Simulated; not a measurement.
# Monolayer WS2 (1H type, a generated structure) with one Cl in place of S in a 2 × 2 cell: what a tunnelling microscope would see, part 2 of 3

Aim: relax monolayer WS2 (1H type, a generated structure) with one Cl in place of S in a 2 × 2 cell, then simulate its STM images at several biases.

DFT PBE+D3(BJ), scalar-relativistic, plane waves, PAW. The steps go on from the part before.

**4. Relaxing the atoms**

Input file input.yaml:

```yaml
crystal:
  lattice:
    - [6.3189147567, 0.0, 0.0]
    - [-3.1594573783, 5.4723407036, 0.0]
    - [0.0, 0.0, 21.1520237303]
  atoms:
    - { symbol: W, position: [0.0, 0.0, 0.5000000144] }
    - { symbol: W, position: [0.0, 0.5, 0.5000000144] }
    - { symbol: W, position: [0.5, 0.0, 0.5000000144] }
    - { symbol: W, position: [0.5, 0.5, 0.5000000144] }
    - { symbol: S, position: [0.1666666667, 0.3333333333, 0.5745087981] }
    - { symbol: S, position: [0.1666666667, 0.8333333333, 0.5745087981] }
    - { symbol: S, position: [0.6666666667, 0.3333333333, 0.5745087981] }
    - { symbol: Cl, position: [0.6666666667, 0.8333333333, 0.5745087981], spin: 1.0 }
    - { symbol: S, position: [0.1666666667, 0.3333333333, 0.4254912019] }
    - { symbol: S, position: [0.1666666667, 0.8333333333, 0.4254912019] }
    - { symbol: S, position: [0.6666666667, 0.3333333333, 0.4254912019] }
    - { symbol: S, position: [0.6666666667, 0.8333333333, 0.4254912019] }
basis:
  ecutwfc: 420.0
  fft_grid_basis: typed
kpoints:
  mp_grid: { grid: [6, 6, 1] }
hamiltonian:
  xc: pbe
  dispersion: d3bj
  pseudopotentials: { kind: paw }
scf:
  occupations: { method: gaussian, width: 0.05 }
output:
  forces: true
  eigenvalues: true
  populations: true
efield:
  axis: 3
  dipole_correction: true
  ramp_width: 0.04
magnetization:
  spin_polarized: true
relax:
  adjacent_minimum: "off"
  f_tol: 0.04
  max_steps: 40
```

The run is started by

```
$ dft run input.yaml --threads 4 --pin off --max-ram 8847MiB --backend cpu --events-out ev --progress --plain --runs-dir out
```

Log:

```text
Warning: RAYON_NUM_THREADS=4 ignored (pool sized by the plan → 4); use --threads N
Engine: dft, x86_64-unknown-linux-gnu
Pseudopotentials: kind: paw
Pseudopotential: W, paw, valence charge 14, recommended cutoff 420 eV (normal), W.paw
Pseudopotential: S, paw, valence charge 6, recommended cutoff 420 eV (normal), S.paw
Pseudopotential: Cl, paw, valence charge 7, recommended cutoff 420 eV (normal), Cl.paw
Functional definition: PBE
  parameter kappa = 0.804
  parameter beta = 0.06672455060314922
  exchange = pbe_x(kappa = kappa, mu = beta*pi^2/3)
  correlation = pbe_c(beta = beta)
Crystal: 12 atoms, lattice volume = 731.421 Å³
Basis set: ecut = 420 eV, 14291 PW (Γ), exchange–correlation on 90×90×288 points (8 copies of the dense FFT grid, shifted against one another)
Bands: 65, of which v1, the nominal top of the filled ones, is band 53 counted from 1 (52 counted from 0)
Symmetry: 6 space group operations
k-points: 7 of 36 (time reversal used)
Non-local potential: W, projectors of the file, l = 0: 3, l = 1: 2, l = 2: 2, l = 3: 1
Non-local potential: S, projectors of the file, l = 0: 2, l = 1: 2, l = 2: 2
Non-local potential: Cl, projectors of the file, l = 0: 2, l = 1: 2, l = 2: 2
PAW form: soft (Blöchl's): semilocal exchange-correlation on the pseudo side does not see the compensation charge
PAW one-centre angular grid: W, 590 points (default); XC on 64 Gauss nodes
PAW one-centre angular grid: S, 110 points (default); XC on 64 Gauss nodes
PAW one-centre angular grid: Cl, 110 points (default); XC on 64 Gauss nodes
Initial density: superposition of atomic densities (neutral atoms: chi_scale 0, normalization atom)
Starting moments: Σ|m| = 1 μB on 1 of 12 sites
Initial wavefunctions: pseudopotential atomic-orbital guess
Functional: x = pbe(κ = 0.804, μ = 0.2195149727645171), c = pbe(β = 0.06672455060314922)
SCF iter   1: F=—  HF=-48946.236101 eV  |F-HF|=—  |Δ(HF+E_count)|=         —  Δρ=1.41e-2 (↑1.41e-2 ↓1.29e-2)  dr2=6.59e0  dr2_m=1.58e-1  M=0.296 μB ∫|m|=0.333 μB  β_m=0.43  ethr=3.10e-3  p=0.000 e·Å  D=2.52e-8 V/Å  ΔV_dip=-0.00 eV  dr2_dipole=1.23e-1  V_vac-E_F(+/−)=4.61/4.61 eV  ⟨swp⟩=8.7  Hψ=4291  notcnv=0
Mixer restart at iter 1: flushing history
efield: sawtooth ramp at fractional position 0.9800 (placed from the atoms, in the widest stretch of the axis that holds none; the zero of the levels goes with the place), width 0.0400; the density the first Hamiltonian is built on has a dipole p = 0.000 e·Å; the dipole correction subtracts the counter field D = 2.52e-8 V/Å, which shifts the + side's vacuum level by -0.00 eV against the − side's; the planar-averaged density in the ramp window peaks in size at 1.8e-6 e/Å³
preconditioner: auto → Resta (q_TF=auto, 1.974 Å⁻¹)  ε∞=2.8  [insulator: Δε(μ)=0.068 eV  Ē_g=8.832 eV  σ=0.050 eV  W_gap=0.55  n_scr=78 (ndim 8)  ℏωp=11.7 eV  f_vac=0.672  D(μ)=7.55/eV (n_scr^D=38)  ε∞_Penn≈2.8  vacuum switching on, ρ_ref=5.7e-3 e/Å³]
spin=Collinear: Resta preconditioning applied to the charge; magnetization (m = ρ↑ − ρ↓) channel mixes plain (no charge-response kernel on spin).
SCF iter   2: F=—  HF=-48945.001284 eV  |F-HF|=—  |Δ(HF+E_count)|=    1.23e0  Δρ=8.23e-3 (↑8.23e-3 ↓8.09e-3)  dr2=2.12e0  dr2_m=6.43e-2  M=0.320 μB ∫|m|=0.337 μB  β_m=0.43  ethr=3.10e-3  p=0.109 e·Å  D=2.70e-2 V/Å  ΔV_dip=-0.57 eV  dr2_dipole=1.33e-2  V_vac-E_F(+/−)=4.18/4.75 eV  ⟨swp⟩=3.0  Hψ=1521  notcnv=0  defer=60
preconditioner: auto → LDOS  [metal: Δε(μ)=0.075 eV  Ē_g=8.663 eV  σ=0.050 eV  W_gap=0.49  n_scr=78 (ndim 8)  ℏωp=11.7 eV  f_vac=0.672  D(μ)=9.09/eV (n_scr^D=52)]
spin=Collinear: LDOS preconditioning applied to the charge; magnetization (m = ρ↑ − ρ↓) channel mixes plain (no charge-response kernel on spin).
density mixer auto → msr1: a metal under ldos (density of states about μ 1.04 of a free-electron gas's, 78 screened modes)
SCF iter   3: F=—  HF=-48944.854840 eV  |F-HF|=—  |Δ(HF+E_count)|=   1.46e-1  Δρ=3.70e-3 (↑3.70e-3 ↓3.55e-3)  dr2=5.68e-1  dr2_m=1.55e-2  M=0.215 μB ∫|m|=0.231 μB  β_m=0.62  ethr=2.02e-3  p=0.126 e·Å  D=3.11e-2 V/Å  ΔV_dip=-0.66 eV  dr2_dipole=3.87e-2  V_vac-E_F(+/−)=3.86/4.52 eV  ⟨swp⟩=2.0  Hψ=1392  notcnv=0  defer=60
SCF iter   4: F=—  HF=-48944.913603 eV  |F-HF|=—  |Δ(HF+E_count)|=   5.88e-2  Δρ=1.32e-3 (↑1.32e-3 ↓1.02e-3)  dr2=8.91e-2  dr2_m=2.45e-3  M=0.096 μB ∫|m|=0.112 μB  β_m=0.68  ethr=5.41e-4  p=0.069 e·Å  D=1.71e-2 V/Å  ΔV_dip=-0.36 eV  dr2_dipole=6.37e-4  V_vac-E_F(+/−)=3.77/4.13 eV  ⟨swp⟩=2.2  Hψ=1247  notcnv=0  defer=60
SCF iter   5: F=—  HF=-48944.906421 eV  |F-HF|=—  |Δ(HF+E_count)|=         —  Δρ=4.30e-4 (↑3.79e-4 ↓4.30e-4)  dr2=8.59e-3  dr2_m=1.51e-4  M=0.042 μB ∫|m|=0.050 μB  β_m=0.68  ethr=8.49e-5  p=0.052 e·Å  D=1.29e-2 V/Å  ΔV_dip=-0.27 eV  dr2_dipole=2.68e-4  V_vac-E_F(+/−)=3.66/3.94 eV  ⟨swp⟩=2.1  Hψ=1499  notcnv=0  defer=60
SCF iter   6: F=—  HF=-48944.905828 eV  |F-HF|=—  |Δ(HF+E_count)|=   5.93e-4  Δρ=2.52e-4 (↑1.59e-4 ↓2.52e-4)  dr2=2.69e-3  dr2_m=4.12e-5  M=0.028 μB ∫|m|=0.033 μB  β_m=0.84  ethr=8.18e-6  p=0.052 e·Å  D=1.28e-2 V/Å  ΔV_dip=-0.27 eV  dr2_dipole=6.71e-5  V_vac-E_F(+/−)=3.64/3.91 eV  ⟨swp⟩=2.3  Hψ=1368  notcnv=0  defer=60
SCF iter   7: F=—  HF=-48944.905822 eV  |F-HF|=—  |Δ(HF+E_count)|=   5.75e-6  Δρ=8.18e-5 (↑7.72e-5 ↓8.18e-5)  dr2=4.14e-4  dr2_m=3.83e-6  M=0.010 μB ∫|m|=0.011 μB  β_m=0.70  ethr=2.57e-6  p=0.052 e·Å  D=1.29e-2 V/Å  ΔV_dip=-0.27 eV  dr2_dipole=2.57e-5  V_vac-E_F(+/−)=3.60/3.88 eV  ⟨swp⟩=2.1  Hψ=1397  notcnv=0  defer=60
SCF iter   8: F=—  HF=-48944.905751 eV  |F-HF|=—  |Δ(HF+E_count)|=   7.19e-5  Δρ=3.13e-5 (↑2.77e-5 ↓3.13e-5)  dr2=3.41e-5  dr2_m=2.10e-6  M=0.007 μB ∫|m|=0.008 μB  β_m=0.77  ethr=3.94e-7  p=0.053 e·Å  D=1.31e-2 V/Å  ΔV_dip=-0.28 eV  dr2_dipole=6.79e-6  V_vac-E_F(+/−)=3.60/3.88 eV  ⟨swp⟩=2.9  Hψ=1747  notcnv=0  defer=60
SCF iter   9: F=—  HF=-48944.905764 eV  |F-HF|=—  |Δ(HF+E_count)|=   1.36e-5  Δρ=1.41e-5 (↑1.22e-5 ↓1.41e-5)  dr2=5.29e-6  dr2_m=6.74e-7  M=0.004 μB ∫|m|=0.005 μB  β_m=0.73  ethr=3.25e-8  p=0.054 e·Å  D=1.35e-2 V/Å  ΔV_dip=-0.28 eV  dr2_dipole=3.93e-7  V_vac-E_F(+/−)=3.60/3.88 eV  ⟨swp⟩=2.6  Hψ=1622  notcnv=0  defer=60
SCF iter  10: F=—  HF=-48944.905765 eV  |F-HF|=—  |Δ(HF+E_count)|=   7.11e-7  Δρ=6.69e-6 (↑6.42e-6 ↓6.69e-6)  dr2=2.91e-7  dr2_m=2.25e-7  M=0.002 μB ∫|m|=0.003 μB  β_m=0.86  ethr=5.04e-9  p=0.055 e·Å  D=1.36e-2 V/Å  ΔV_dip=-0.29 eV  dr2_dipole=1.75e-8  V_vac-E_F(+/−)=3.59/3.88 eV  ⟨swp⟩=2.0  Hψ=1331  notcnv=0  defer=60
SCF iter  11: F=—  HF=-48944.905766 eV  |F-HF|=—  |Δ(HF+E_count)|=   7.33e-7  Δρ=3.48e-6 (↑3.48e-6 ↓3.09e-6)  dr2=1.85e-7  dr2_m=5.14e-8  M=0.001 μB ∫|m|=0.001 μB  β_m=0.81  ethr=2.77e-10  p=0.055 e·Å  D=1.36e-2 V/Å  ΔV_dip=-0.29 eV  dr2_dipole=4.85e-10  V_vac-E_F(+/−)=3.59/3.88 eV  ⟨swp⟩=13.2  Hψ=4318  notcnv=0
SCF iter  12: F=-48944.905766 eV  HF=-48944.905766 eV  |F-HF|=2.59e-8  |Δ(HF+E_count)|=   8.53e-8  Δρ=2.00e-6 (↑2.00e-6 ↓1.65e-6)  dr2=3.01e-8  dr2_m=1.92e-8  M=0.001 μB ∫|m|=0.001 μB  ethr=1.76e-10  p=0.055 e·Å  D=1.36e-2 V/Å  ΔV_dip=-0.29 eV  dr2_dipole=2.15e-9  V_vac-E_F(+/−)=3.59/3.88 eV  ⟨swp⟩=2.0  Hψ=1673  notcnv=0
WARN: the starting moments were not kept: the SCF closed with an absolute magnetisation of 8.0e-4 μB, where they sum to 1 μB in size (1 site). That is at most 0.1 of that sum. Measured as dr2_m measures the in/out step, that magnetisation stands 3.7e-8 eV from none, at or under the dr2_threshold of 4.0e-5 eV: it is no larger than a step whose dr2_m would equal this threshold. The system may hold no moment; this SCF shows only that its start led to no more than that. To try another start: raise the starting moments (crystal.atoms[].spin, magnetization.per_species, magnetization.initial_magnetization, or on a non-collinear deck that types none of these the spinor_matrix: blocks that start its atoms; where the total moment is fixed, keep their sum and leave initial_magnetization as it is; typed ones take the place of any that the run laid by itself, positive ones on a crystal's lanthanoids without a Hubbard term where scf.initial_density.shell_occupations: [] is typed) or, if the notice of its spin-set hold's release reads "site moments contracting" or "site moments show no strong build", lengthen the hold (scf.mixing.spin_hold: { on: { confirm: 4 } }). Each may lead to a state that holds a moment. A second SCF, from the converged charge density, with the starting moments and any scf.initial_density.shell_occupations laid on it anew, would have followed, and was not run: the deck does not ask for one (magnetization.retry_lost_moments is false, the default). To let it run, set magnetization.retry_lost_moments: true and run the deck again, where that key's refused combinations let it; where memory then withholds it, that run's warning says so.
SCF 1 converged in 12 iterations: F = -48944.905766 eV  dr2 = 3.01e-8
relax step   1: F+E_penalty+E_count = -48944.90576568 eV  Δ(F+E_penalty+E_count) = +0.000e0 eV  max|allowed force component| = 1.804e0 eV/Å  Δτ_max = 0.0000 Å  (12 SCF iters, dr2 threshold 4.00e-5 eV, accepted)
[... from here on, the SCF cycles and remarks between the steps are left out ...]
relax step   2: F+E_penalty+E_count = -48945.07380600 eV  Δ(F+E_penalty+E_count) = -1.680e-1 eV  max|allowed force component| = 4.252e-1 eV/Å  Δτ_max = 0.1114 Å  (9 SCF iters, dr2 threshold 1.00e-4 eV, accepted)
relax step   3: F+E_penalty+E_count = -48945.09444957 eV  Δ(F+E_penalty+E_count) = -2.064e-2 eV  max|allowed force component| = 1.017e-1 eV/Å  Δτ_max = 0.0484 Å  (9 SCF iters, dr2 threshold 1.13e-5 eV, accepted)
relax step   4: F+E_penalty+E_count = -48945.09738662 eV  Δ(F+E_penalty+E_count) = -2.937e-3 eV  max|allowed force component| = 7.933e-2 eV/Å  Δτ_max = 0.0154 Å  (12 SCF iters, accepted)
relax step   5: F+E_penalty+E_count = -48945.10318304 eV  Δ(F+E_penalty+E_count) = -5.796e-3 eV  max|allowed force component| = 1.746e-1 eV/Å  Δτ_max = 0.0241 Å  (11 SCF iters, accepted)
relax step   6: F+E_penalty+E_count = -48945.13067515 eV  Δ(F+E_penalty+E_count) = -2.749e-2 eV  max|allowed force component| = 3.295e-1 eV/Å  Δτ_max = 0.0450 Å  (9 SCF iters, dr2 threshold 1.85e-5 eV, accepted)
relax step   7: F+E_penalty+E_count = -48945.16005897 eV  Δ(F+E_penalty+E_count) = -2.938e-2 eV  max|allowed force component| = 5.349e-1 eV/Å  Δτ_max = 0.0578 Å  (9 SCF iters, dr2 threshold 1.00e-4 eV, accepted)
relax step   8: F+E_penalty+E_count = -48945.17961200 eV  Δ(F+E_penalty+E_count) = -1.955e-2 eV  max|allowed force component| = 6.967e-2 eV/Å  Δτ_max = 0.0437 Å  (8 SCF iters, dr2 threshold 1.00e-4 eV, accepted)
relax step   9: F+E_penalty+E_count = -48945.18060065 eV  Δ(F+E_penalty+E_count) = -9.887e-4 eV  max|allowed force component| = 3.607e-2 eV/Å  Δτ_max = 0.0127 Å  (10 SCF iters, accepted)
SCF converged after 10 iterations
Stability not checked: this state was not tested for a lower state beside it, because the mixer in use, unlike msr1, does not test its closes by its own steps (another_mixer; see scf.mixing.algorithm and scf.lower_state_search)
Magnetization: -0.0000 μB (52.5000 up, 52.5000 down)
Absolute magnetization: 0.0000 μB (∫|ρ↑−ρ↓|, with the PAW one-centre terms)
Spin contamination: 0.0000 ħ² per cell (⟨S²⟩ above its minimum at these occupations)
Per-site moments (μB) at R_I (Å): [(-1.6468077260906355e-7, 0.9933205067901598), (-1.1597741162993167e-7, 0.9941512877516742), (-1.6468077267695517e-7, 0.9933205067901596), (-1.6468077264684876e-7, 0.9933205067901602), (4.965995101282556e-8, 0.9941512877516742), (4.965995104142159e-8, 0.9941512877516747), (4.965995101314219e-8, 0.9941512877516744), (4.297393403602238e-7, 1.0488377358683618), (3.1024900453354476e-8, 0.9960542950053963), (3.1024900470848214e-8, 0.9960542950053963), (3.10249004490239e-8, 0.9960542950053963), (7.05637141162926e-8, 0.9933205067901596)]
Free energy (F): -48945.180601 eV
Harris-Foulkes:  -48945.180601 eV  (|F-HF|=1.46e-11)
Internal energy: -48945.178858 eV  (E = F + TS)
E sigma→0 (E₀):  -48945.179729 eV
Entropy (-TS):   -0.001743 eV (-0.145 meV/atom)
Fermi energy:    0.564543 eV
Dipole field:    D = 0.011822 V/Å  (p = 0.047787 e·Å, saw-weighted, corrected)
Work function:   Φ+ = 4.2063 eV   Φ− = 4.4563 eV
Levels:          The Fermi level and band energies are counted from a zero that moves with the ramp; work functions are not
--- Per-component energies (eV) ---
  E_band       = -1992.639666
  E_kinetic    = 2716.113407
  E_local      = -69580.005692  (includes V_loc(G=0)·N_el)
  E_nonlocal   = 230.147896
  E_hartree    = 33432.510070
  E_xc         = -1856.390452
  E_vxc        = -1691.734659  (∫ρ·V_xc dr)
  E_paw        = -39111.367541  (= ΣΔE_a)
  E_vpaw       = -532.166813  (= ΣTr[D̂ρ^β])
  E_aug_tail   = -0.000155  (compensation charges beyond the density's cutoff)
  E_efield     = 0.000282  (sawtooth field / dipole correction)
  E_vefield    = -0.013592  (∫n·V_field dr)
  E_ewald      = 25227.445185
  E_disp       = -3.631858  (pairwise vdW)
  E_smearing   = -0.001743  (= −TS)
  E_closure    = 0.000000  (closes the sum)
  Σ components = -48945.180601   (vs F -48945.180601, Δ=0.00e0)
--- Forces (eV/Å), atoms counted from 1 ---
  atom   1  W     -0.03123332    -0.01803257    -0.00906240
  atom   2  W      0.00000000    -0.00000000     0.00930479
  atom   3  W      0.03123332    -0.01803257    -0.00906240
  atom   4  W      0.00000000     0.03606514    -0.00906240
  atom   5  S     -0.01263989     0.00729764    -0.01244127
  atom   6  S     -0.00000000    -0.01459528    -0.01244127
  atom   7  S      0.01263989     0.00729764    -0.01244127
  atom   8  Cl    -0.00000000     0.00000000     0.01951224
  atom   9  S      0.00069429    -0.00040085     0.00952152
  atom  10  S      0.00000000     0.00080170     0.00952152
  atom  11  S     -0.00069429    -0.00040085     0.00952152
  atom  12  S      0.00000000    -0.00000000     0.00711331
  max |Σ_I F_I| component: 1.61e-5 eV/Å
--- Band table (eV; the first three rows and the last of 14) ---
  k-point 0 ↑: bands = ["-74.7320", "-74.7131", "-74.7005", "-74.7005", "-39.2058", "-39.2058", "-39.1607", "-39.0273", "-39.0058", "-39.0058", "-38.9459", "-38.9184", "-38.9077", "-38.9077", "-38.7701", "-38.7701", "-17.4017", "-15.2170", "-13.8074", "-13.4349", "-13.4349", "-13.1939", "-13.1059", "-13.1059", "-7.5111", "-7.4808", "-7.4808", "-7.2496", "-6.2845", "-6.2845", "-6.2307", "-5.5282", "-5.2952", "-5.2952", "-4.3704", "-4.3704", "-4.2671", "-4.1197", "-3.5610", "-3.5610", "-2.9377", "-2.9377", "-2.9216", "-2.5972", "-2.5972", "-2.1932", "-2.0909", "-2.0909", "-2.0301", "-1.6151", "-1.6151", "-1.0024", "1.4619", "1.4619", "2.1446", "2.1446", "2.2414", "2.2414", "2.4001", "2.4001", "2.4280", "2.4542", "2.7431", "2.8446", "2.8446"]
[... 3 lines left out ...]
--- Relaxed structure (9 steps of the walk, 9 accepted, 0 SCFs on fresh bases) ---
  F+E_penalty+E_count = -48945.18060065 eV   max|allowed force component| = 3.607e-2 eV/Å
  atoms:
    - { symbol: W, position: [-0.015993703824199932, -0.007996851912100006, 0.49913885028649607] }
    - { symbol: W, position: [2.7755575615628914e-17, 0.49999999999999994, 0.49879211823763203] }
    - { symbol: W, position: [0.5079968519121001, -0.007996851912100006, 0.49913885028649607] }
    - { symbol: W, position: [0.5079968519121, 0.5159937038241998, 0.49913885028649607] }
    - { symbol: S, position: [0.16707087572827886, 0.3329291242717211, 0.5730160585450357] }
    - { symbol: S, position: [0.1670708757282789, 0.8341417514565578, 0.5730160585450357] }
    - { symbol: S, position: [0.6658582485434423, 0.33292912427172106, 0.5730160585450357] }
    - { symbol: Cl, position: [0.6666666666666666, 0.8333333333333334, 0.5869421373718834] }
    - { symbol: S, position: [0.17030746790715995, 0.32969253209284, 0.4258434365354118] }
    - { symbol: S, position: [0.17030746790715995, 0.8406149358143199, 0.4258434365354118] }
    - { symbol: S, position: [0.6593850641856802, 0.32969253209284005, 0.4258434365354118] }
    - { symbol: S, position: [0.6666666666666666, 0.8333333333333334, 0.42027076588965484] }
--- Löwdin populations: 12 sites ---
  site symbol       q [e]    m [muB]
     0      W     13.5213    -0.0000
     1      W     13.5420    -0.0000
     2      W     13.5213    -0.0000
     3      W     13.5213    -0.0000
     4      S      6.1595     0.0000
     5      S      6.1595     0.0000
     6      S      6.1595     0.0000
     7     Cl      7.0835     0.0000
     8      S      6.0870     0.0000
     9      S      6.0870     0.0000
    10      S      6.0870     0.0000
    11      S      6.1176     0.0000
  spilling = 0.009083 (of n_electrons = 105.000000)
```

Wall time 2.8 min (4 threads of Intel Xeon Platinum 8259CL at 2.50GHz (Skylake/Cascade Lake), shared host); peak memory 1.8 GiB.

Step by step:

| step | E - E(step 1) (eV/cell) | largest force component (eV/Å) |
| --- | --- | --- |
| 1 | 0.0000 | 1.8036 |
| 2 | -0.1680 | 0.4252 |
| 3 | -0.1887 | 0.1017 |
| 4 | -0.1916 | 0.0793 |
| 5 | -0.1974 | 0.1746 |
| 6 | -0.2249 | 0.3295 |
| 7 | -0.2543 | 0.5349 |
| 8 | -0.2738 | 0.0697 |
| 9 | -0.2748 | 0.0361 |

Step 1 is the start.

This gives work function 4.21 eV (top face), 4.46 eV (bottom face); dipole along +c 0.048 e·Å per cell.

[end of part 2 of 3]
